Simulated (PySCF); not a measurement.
**RbI at other levels of theory**

What do other methods print for RbI?

Computed with PySCF 2.14.0. Level: each script names its method and basis.

4 further runs of the same task are left out: 1 for a known fault of the program, 3 that didn't finish.

## 1. Starting geometry

RbI: 2 atoms, charge 0, spin multiplicity 1.

Bond lengths: Rb1–I2 3.604 Å.

## 2. Base script

input.py

```python
from pyscf import gto, dft, tdscf

mol = gto.M(
    atom='Rb 0 0 0; I 0 0 3.604',
    basis='crenbl',
    ecp={'Rb': 'crenbl', 'I': 'crenbl'},
    charge=0,
    spin=0,
    verbose=3,
)
mf = dft.RKS(mol, xc='m06l')
mf.kernel()
td = tdscf.TDDFT(mf)
td.nstates = 3
td.kernel()
td.analyze(verbose=3)
mf.dip_moment()
print('orbital energies (hartree):', mf.mo_energy[..., max(0, mol.nelec[1]-3):mol.nelec[0]+3].round(4))
```

On the command line:

```bash
OMP_NUM_THREADS=1 python input.py
```

The log of the run:

```text
converged SCF energy = -135.296932181465
Excitation energies (eV)
[1.82490042 1.82490042 2.43588746]

** Singlet excitation energies and oscillator strengths **
Excited State   1:      1.82490 eV    679.40 nm  f=0.0031
Excited State   2:      1.82490 eV    679.40 nm  f=0.0031
Excited State   3:      2.43589 eV    508.99 nm  f=0.0411
Dipole moment(X, Y, Z, Debye): -0.00000, -0.00000, -14.47186
orbital energies (hartree): [-0.1429 -0.1293 -0.1293 -0.0662 -0.0081 -0.0081]
```

It took 23 s on 1 thread of Intel Xeon Platinum 8175M at 2.50GHz, shared host; peak memory 0.31 GiB.

Base result: E(SCF) = -135.296932 Eh, μ = 14.47 D, excitations 1.82, 1.82, 2.44 eV.

The bond length is a typed value, not an optimised one.

The absorption lines that the run found.

excitation energy (eV) (relative intensity): 1.82 (15), 2.44 (100)

## 3. MP2 (RHF)

Run 1 changes step after the SCF: tddft → mp2; SCF type: RKS → RHF; functional: m06l → none (Hartree–Fock).

Changes to input.py since step 2:

```diff
@@ -1,2 +1,2 @@
-from pyscf import gto, dft, tdscf
+from pyscf import gto, scf, mp
 
@@ -10,8 +10,5 @@
 )
-mf = dft.RKS(mol, xc='m06l')
+mf = scf.RHF(mol)
 mf.kernel()
-td = tdscf.TDDFT(mf)
-td.nstates = 3
-td.kernel()
-td.analyze(verbose=3)
+mp.MP2(mf).kernel()
 mf.dip_moment()
```

On the command line:

```bash
OMP_NUM_THREADS=1 python input.py
```

The log of the run:

```text
converged SCF energy = -133.299681141659
E(RMP2) = -133.544168823112  E_corr = -0.24448768145254
E(SCS-RMP2) = -133.526845748939  E_corr = -0.22716460727942
Dipole moment(X, Y, Z, Debye): -0.00000, -0.00000, -15.25396
orbital energies (hartree): [-0.267  -0.2578 -0.2578 -0.0254  0.0159  0.0159]
```

It took 1.8 s on 1 thread of Intel Xeon Platinum 8175M at 2.50GHz, shared host.

Outcome: E(SCF) = -133.299681 Eh, E(MP2) − E(SCF) = -0.24449 Eh, μ = 15.25 D (of the SCF density).

## 4. Wb97x

Run 2 changes functional: m06l → wb97x.

Changes to input.py since step 2:

```diff
@@ -10,3 +10,3 @@
 )
-mf = dft.RKS(mol, xc='m06l')
+mf = dft.RKS(mol, xc='wb97x')
 mf.kernel()
```

On the command line:

```bash
OMP_NUM_THREADS=1 python input.py
```

The log of the run:

```text
converged SCF energy = -135.60318879352
Excitation energies (eV)
[3.28935158 3.28935158 3.73107667]

** Singlet excitation energies and oscillator strengths **
Excited State   1:      3.28935 eV    376.93 nm  f=0.0339
Excited State   2:      3.28935 eV    376.93 nm  f=0.0339
Excited State   3:      3.73108 eV    332.30 nm  f=0.1601
Dipole moment(X, Y, Z, Debye): -0.00000,  0.00000, -14.78382
orbital energies (hartree): [-0.2582 -0.2464 -0.2464 -0.0169  0.0248  0.0248]
```

Run time: 28 s. Hardware: 1 thread of Intel Xeon Platinum 8175M at 2.50GHz, shared host.

This run: E(SCF) = -135.603189 Eh, μ = 14.78 D, excitations 3.29, 3.29, 3.73 eV.

Spectrum from the printed roots.

excitation energy (eV) (relative intensity): 3.29 (42), 3.73 (100)

## 5. Stability test

Run 3 changes step after the SCF: tddft → stability.

Changes to input.py since step 2:

```diff
@@ -1,2 +1,2 @@
-from pyscf import gto, dft, tdscf
+from pyscf import gto, dft
 
@@ -12,6 +12,3 @@
 mf.kernel()
-td = tdscf.TDDFT(mf)
-td.nstates = 3
-td.kernel()
-td.analyze(verbose=3)
+mf.stability(internal=True, external=True)
 mf.dip_moment()
```

On the command line:

```bash
OMP_NUM_THREADS=1 python input.py
```

The log of the run:

```text
converged SCF energy = -135.296932181465
<class 'pyscf.dft.rks.RKS'> wavefunction is stable in the internal stability analysis

WARN: QR decomposition removed 1 vectors.

<class 'pyscf.dft.rks.RKS'> wavefunction is stable in the real -> complex stability analysis
<class 'pyscf.dft.rks.RKS'> wavefunction is stable in the RHF/RKS -> UHF/UKS stability analysis
Dipole moment(X, Y, Z, Debye): -0.00000, -0.00000, -14.47186
orbital energies (hartree): [-0.1429 -0.1293 -0.1293 -0.0662 -0.0081 -0.0081]
```

It took 37 s on 1 thread of Intel Xeon Platinum 8175M at 2.50GHz, shared host.

Result: E(SCF) = -135.296932 Eh (no change), μ = 14.47 D, internal stable; real -> complex stable; RHF/RKS -> UHF/UKS stable.

## 6. Side by side

| run | E(SCF) (hartree) | from base (eV) | SCF dipole (D) | after the SCF |
| --- | --- | --- | --- | --- |
| base | -135.296932 | 0 | 14.47 | lowest root found 1.82 eV |
| MP2 (RHF) | -133.299681 | not comparable | 15.25 | MP2 correlation -6.653 eV |
| wb97x | -135.603189 | not comparable | 14.78 | lowest root found 3.29 eV |
| stability test | -135.296932 | 0.0000 | 14.47 | stable |

Wall time on 1 thread of Intel Xeon Platinum 8175M at 2.50GHz, shared host, start-up included: base 23 s; MP2 (RHF) 1.8 s; wb97x 28 s; stability test 37 s.

**Reading.** A lower total energy from another functional means nothing by itself.
